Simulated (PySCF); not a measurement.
# CrBr4 (-2): ligand-field states, part 2 of 2

PySCF 2.14.0. Atoms count from 0. The steps go on from the part before.

### 5 Ligand-field states: state-averaged CASSCF (bond length × 1.04) in water

Job settings and geometry (Å):

```
{"job": {"kind": "lf", "basis": {"metal": "x2c-TZVPall", "ligand": "x2c-SVPall"}, "nevpt": true, "solvent": "water", "reuse": true}, "charge": -2, "metal": "Cr", "open_shell": "d4"}
Cr     0.000000     0.000000     0.000000
Br     1.525128     1.525128     1.525129
Br    -1.525128    -1.525128     1.525129
Br    -1.525128     1.525128    -1.525129
Br     1.525128    -1.525128    -1.525129
```

With the program's defaults for keys left out, this is: state-averaged CASSCF of the metal d shell, SC-NEVPT2 on the averaged canonical orbitals, state-interaction spin-orbit coupling.

Log:

```text
basis functions 176, electrons 166, active (4e, 5o)
start from the orbitals of the previous structure
stage 1: DIIS on the effective Fock matrix, level shift 0.30
cycle   1  E = -11464.2574086989  dE = -1.146e+04  max|g| = 3.526e+00
cycle   2  E = -11465.9597775101  dE = -1.702e+00  max|g| = 3.464e-01
cycle   3  E = -11466.0363501809  dE = -7.657e-02  max|g| = 9.138e-02
cycle   4  E = -11466.0425615132  dE = -6.211e-03  max|g| = 5.382e-02
cycle   5  E = -11466.0499406821  dE = -7.379e-03  max|g| = 2.928e-02
cycle   6  E = -11466.0515739232  dE = -1.633e-03  max|g| = 1.888e-02
cycle   7  E = -11466.0518690374  dE = -2.951e-04  max|g| = 1.228e-02
cycle   8  E = -11466.0520838412  dE = -2.148e-04  max|g| = 8.578e-03
cycle   9  E = -11466.0521328634  dE = -4.902e-05  max|g| = 5.348e-03
cycle  10  E = -11466.0521472577  dE = -1.439e-05  max|g| = 3.264e-03
cycle  11  E = -11466.0521535604  dE = -6.303e-06  max|g| = 2.649e-03
cycle  12  E = -11466.0521568786  dE = -3.318e-06  max|g| = 2.727e-03
cycle  13  E = -11466.0521573367  dE = -4.581e-07  max|g| = 2.732e-03
cycle  14  E = -11466.0521584123  dE = -1.076e-06  max|g| = 2.615e-03
cycle  15  E = -11466.0521595059  dE = -1.094e-06  max|g| = 2.533e-03
cycle  16  E = -11466.0521604408  dE = -9.349e-07  max|g| = 2.434e-03
cycle  17  E = -11466.0521641284  dE = -3.688e-06  max|g| = 1.858e-03
cycle  18  E = -11466.0521640997  dE =  2.868e-08  max|g| = 1.896e-03
cycle  19  E = -11466.0521642351  dE = -1.354e-07  max|g| = 1.685e-03
cycle  20  E = -11466.0521638552  dE =  3.800e-07  max|g| = 1.629e-03
cycle  21  E = -11466.0521627983  dE =  1.057e-06  max|g| = 1.632e-03
cycle  22  E = -11466.0521597964  dE =  3.002e-06  max|g| = 1.897e-03
cycle  23  E = -11466.0521552143  dE =  4.582e-06  max|g| = 2.234e-03
cycle  24  E = -11466.0521462011  dE =  9.013e-06  max|g| = 2.760e-03
cycle  25  E = -11466.0521313515  dE =  1.485e-05  max|g| = 3.745e-03
cycle  26  E = -11466.0521057394  dE =  2.561e-05  max|g| = 4.823e-03
stage 2: quasi-Newton rotations from the point of smallest gradient
cycle  28  E = -11466.0521686804  dE = -4.825e-06  max|g| = 1.162e-03
cycle  29  E = -11466.0521695592  dE = -8.788e-07  max|g| = 4.578e-04
cycle  30  E = -11466.0521696295  dE = -7.033e-08  max|g| = 2.423e-05
cycle  31  E = -11466.0521696317  dE = -2.176e-09  max|g| = 6.149e-06
converged average energy = -11466.0521696317

 mult deg   label        CASSCF/cm-1   NEVPT2/cm-1
   5   3   5T2                 0.0           0.0
   5   2   5E               2176.1        2632.0
   3   3   3T1             17588.0       16102.4
   3   3   3T2             18340.0       17258.5
   3   3   3T1             19353.3       18116.8
   3   2   3E              19920.5       19221.2
   3   3   3T1             21174.1       19224.6
   3   3   3T2             21892.6       19631.7
   3   3   3T1             22657.6       20862.2
   3   1   3A2             22953.9       20909.8
   3   3   3T2             23355.7       21070.2
   1   1   1A1             25010.0       21967.7
   3   2   3E              24216.6       22022.2
   3   1   3A1             25534.2       23509.2
   3   3   3T1             25418.5       23586.3
   1   3   1T1             26275.7       23973.4
   1   3   1T2             27497.2       25990.0
   3   3   3T2             30453.9       26029.8
   1   2   1E              28663.3       26178.4
   1   1   1A1             29265.6       26444.4
   1   3   1T1             29932.8       27124.8
   3   2   3E              31759.0       27637.3
   1   3   1T2             29381.6       28038.3
   1   1   1A2             29301.7       28163.4
   1   2   1E              30772.6       28792.4
   1   3   1T2             31858.7       29070.0
   1   1   1A1             35484.9       30042.3
   1   3   1T2             36393.8       32445.2
   1   2   1E              38450.5       34932.7
   1   1   1A2             42562.0       37312.2
   1   3   1T2             43119.0       38012.8
   1   3   1T1             43274.2       38146.2
   3   1   3A2             50231.8       43335.3
   3   3   3T1             50570.1       43500.1
   3   3   3T2             50718.3       43946.1
   3   3   3T1             51822.4       44949.2
   1   3   1T2             56254.2       49199.9
   1   2   1E              57496.2       50739.8
   1   3   1T1             57895.7       51185.4
   1   1   1A1             58563.9       51974.2
   1   2   1E              76478.5       64630.3
   1   3   1T2             77723.1       66192.2
   1   1   1A1             99753.7       83973.6

spin-orbit levels / cm-1
      0.00  x1  5T2 0.99
     15.70  x3  5T2 0.99
     30.07  x3  5T2 1.00
    141.82  x2  5T2 0.99
    151.30  x3  5T2 1.00
    235.56  x3  5T2 1.00
   2749.19  x1  5E 1.00
   2754.65  x3  5E 1.00
   2760.06  x2  5E 0.99
   2765.01  x3  5E 0.99
   2769.93  x1  5E 0.99
  16039.91  x1  3T1 0.99
  16150.50  x3  3T1 1.00
  16267.10  x2  3T1 0.99
  16277.49  x3  3T1 1.00
  17318.43  x3  3T2 0.99
  17335.34  x2  3T2 0.99
  17409.17  x3  3T2 0.99
  17448.00  x1  3T2 1.00
  18185.00  x2  3T1 0.98
  18186.62  x3  3T1 0.98
  18230.19  x3  3T1 0.98
  18270.21  x1  3T1 0.97
  18936.11  x1  3T1 0.96
  19140.26  x3  3T1 0.98
  19301.13  x3  3E 0.90 3T2 0.06
  19303.83  x3  3E 0.93 3T2 0.05
```

Wall time 35 s (1 thread of Arm Neoverse V1, shared host); peak memory 0.55 GiB.

In short:

```tsv
quantity	value
spin-orbit constant ζ	209 cm⁻¹
```

Powder susceptibility:

```tsv
T (K)	χT (cm³ K/mol)	μ(eff)
2	0.279	1.49
20	1.521	3.49
100	2.195	4.19
300	2.764	4.70
```

### 6 Ligand-field states: state-averaged CASSCF (bond length × 1.08) in water

Job settings and geometry (Å):

```
{"job": {"kind": "lf", "basis": {"metal": "x2c-TZVPall", "ligand": "x2c-SVPall"}, "nevpt": true, "solvent": "water", "reuse": true}, "charge": -2, "metal": "Cr", "open_shell": "d4"}
Cr     0.000000     0.000000     0.000000
Br     1.583787     1.583787     1.583788
Br    -1.583787    -1.583787     1.583788
Br    -1.583787     1.583787    -1.583788
Br     1.583787    -1.583787    -1.583788
```

Method: state-averaged CASSCF of the metal d shell, SC-NEVPT2 on the averaged canonical orbitals, state-interaction spin-orbit coupling.

Log:

```text
basis functions 176, electrons 166, active (4e, 5o)
start from the orbitals of the previous structure
stage 1: DIIS on the effective Fock matrix, level shift 0.30
cycle   1  E = -11465.7843004258  dE = -1.147e+04  max|g| = 1.253e+00
cycle   2  E = -11466.0310725240  dE = -2.468e-01  max|g| = 1.225e-01
cycle   3  E = -11466.0438548444  dE = -1.278e-02  max|g| = 3.657e-02
cycle   4  E = -11466.0421460308  dE =  1.709e-03  max|g| = 4.229e-02
cycle   5  E = -11466.0409412703  dE =  1.205e-03  max|g| = 5.136e-02
cycle   6  E = -11466.0430706602  dE = -2.129e-03  max|g| = 4.206e-02
cycle   7  E = -11466.0422256073  dE =  8.451e-04  max|g| = 5.113e-02
cycle   8  E = -11466.0405696829  dE =  1.656e-03  max|g| = 5.834e-02
cycle   9  E = -11466.0362113825  dE =  4.358e-03  max|g| = 7.290e-02
cycle  10  E = -11466.0249351076  dE =  1.128e-02  max|g| = 9.386e-02
cycle  11  E = -11465.9981316734  dE =  2.680e-02  max|g| = 1.417e-01
cycle  12  E = -11465.9400215774  dE =  5.811e-02  max|g| = 2.176e-01
cycle  13  E = -11465.8155224562  dE =  1.245e-01  max|g| = 3.524e-01
cycle  14  E = -11465.3365183350  dE =  4.790e-01  max|g| = 7.720e-01
cycle  15  E = -11464.3168248261  dE =  1.020e+00  max|g| = 1.392e+00
stage 2: quasi-Newton rotations from the point of smallest gradient
cycle  17  E = -11466.0471807485  dE = -3.326e-03  max|g| = 1.542e-02
cycle  18  E = -11466.0474667301  dE = -2.860e-04  max|g| = 1.432e-02
cycle  19  E = -11466.0475317484  dE = -6.502e-05  max|g| = 8.773e-04
cycle  20  E = -11466.0475336743  dE = -1.926e-06  max|g| = 3.415e-04
cycle  21  E = -11466.0475338643  dE = -1.900e-07  max|g| = 1.093e-04
cycle  22  E = -11466.0475338705  dE = -6.195e-09  max|g| = 1.901e-05
cycle  23  E = -11466.0475338712  dE = -7.185e-10  max|g| = 6.103e-06
converged average energy = -11466.0475338712

 mult deg   label        CASSCF/cm-1   NEVPT2/cm-1
   5   3   5T2                 0.0           0.0
   5   2   5E               1788.4        2186.8
   3   3   3T1             17983.3       16641.2
   3   3   3T2             18576.3       17559.4
   3   3   3T1             19484.3       18346.5
   3   3   3T1             21204.1       19157.2
   3   2   3E              19874.5       19197.5
   3   3   3T2             22044.7       19824.4
   3   3   3T1             22585.4       20697.0
   3   1   3A2             22840.3       20768.4
   3   3   3T2             23499.7       21142.1
   3   2   3E              24293.5       22052.9
   1   1   1A1             25862.3       23045.4
   3   3   3T1             25191.6       23239.9
   3   1   3A1             25364.0       23302.4
   1   3   1T1             26850.3       24681.6
   3   3   3T2             30716.7       26299.5
   1   3   1T2             27805.0       26328.7
   1   2   1E              28905.6       26600.7
   1   1   1A1             29488.3       26627.8
   1   3   1T1             30015.6       27105.0
   3   2   3E              31763.7       27599.2
   1   3   1T2             29389.3       28085.3
   1   1   1A2             29285.8       28142.7
   1   2   1E              30636.7       28426.0
   1   3   1T2             31662.5       28768.5
   1   1   1A1             35471.4       29858.4
   1   3   1T2             36763.4       32840.9
   1   2   1E              38496.7       34955.4
   1   1   1A2             42955.4       37726.6
   1   3   1T2             43385.5       38269.8
   1   3   1T1             43537.7       38421.9
   3   1   3A2             50721.3       43928.4
   3   3   3T1             51014.5       44073.6
   3   3   3T2             51105.3       44409.9
   3   3   3T1             52110.2       45273.9
   1   3   1T2             56865.2       49926.0
   1   2   1E              57910.0       51215.8
   1   3   1T1             58253.3       51610.3
   1   1   1A1             58806.9       52274.5
   1   2   1E              77323.2       65670.4
   1   3   1T2             78331.2       66934.4
   1   1   1A1            100686.7       85148.8

spin-orbit levels / cm-1
      0.00  x1  5T2 0.99
     18.34  x3  5T2 0.99
     35.34  x3  5T2 1.00
    155.91  x2  5T2 0.99
    167.33  x3  5T2 1.00
    259.30  x3  5T2 1.00
   2317.54  x1  5E 1.00
   2324.60  x3  5E 1.00
   2331.57  x2  5E 0.99
   2337.76  x3  5E 0.99
   2343.92  x1  5E 0.99
  16591.21  x1  3T1 0.99
  16698.94  x3  3T1 0.99
  16817.09  x2  3T1 0.99
  16828.94  x3  3T1 0.99
  17627.70  x3  3T2 0.99
  17646.07  x2  3T2 0.98
  17728.80  x3  3T2 0.99
  17772.69  x1  3T2 1.00
  18416.24  x3  3T1 0.97
  18418.81  x2  3T1 0.98
  18479.64  x3  3T1 0.98
  18517.40  x1  3T1 0.92 3T1 0.07
  18859.48  x1  3T1 0.91 3T1 0.07
  19072.93  x3  3T1 0.98
  19307.04  x3  3E 0.96
  19308.54  x3  3E 0.93
```

Run time: 29 s. Hardware: 1 thread of Arm Neoverse V1, shared host; peak memory 0.55 GiB.

In short:

```tsv
quantity	value
spin-orbit constant ζ	214 cm⁻¹
```

Powder susceptibility:

```tsv
T (K)	χT (cm³ K/mol)	μ(eff)
2	0.229	1.35
20	1.418	3.37
100	2.108	4.11
300	2.715	4.66
```

### 7 The runs side by side

From the NEVPT2 states (cm⁻¹; the spread is that of the fitted one-electron ligand-field levels):

```tsv
step	setting	ground state	next state	orbital spread	Racah B	ζ	μ(eff), 300 K
2	as given	5T2	5E at 3186	2708	774	203	4.75
3	bond length × 0.92	5T2	5E at 4779	4084	724	185	4.85
4	bond length × 0.96	5T2	5E at 3888	3319	752	195	4.80
5	bond length × 1.04	5T2	5E at 2632	2218	792	209	4.70
6	bond length × 1.08	5T2	5E at 2187	1822	807	214	4.66
```

### 8 Results

The summary covers parts 1 to 2.

```
                                                         quantity       value
   spin-orbit constant ζ (step 2, state-averaged CASSCF in water)    203 cm⁻¹
ground multiplicity, μ(eff) at 300 K (step 2, 4 donors at 2.54 Å)  5, 4.75 μB
ground multiplicity, μ(eff) at 300 K (step 3, 4 donors at 2.34 Å)  5, 4.85 μB
ground multiplicity, μ(eff) at 300 K (step 4, 4 donors at 2.44 Å)  5, 4.80 μB
ground multiplicity, μ(eff) at 300 K (step 5, 4 donors at 2.64 Å)  5, 4.70 μB
ground multiplicity, μ(eff) at 300 K (step 6, 4 donors at 2.74 Å)  5, 4.66 μB
```

What this shows: In step 2, χT goes from 0.34 at 2 K to 2.82 cm³ K/mol at 300 K, as higher levels fill or mix in. The spread of the ligand-field levels runs from 1822 cm⁻¹ (bond length × 1.08) to 4084 cm⁻¹ (bond length × 0.92); μ(eff) at 300 K: 4.66 to 4.85 μB.
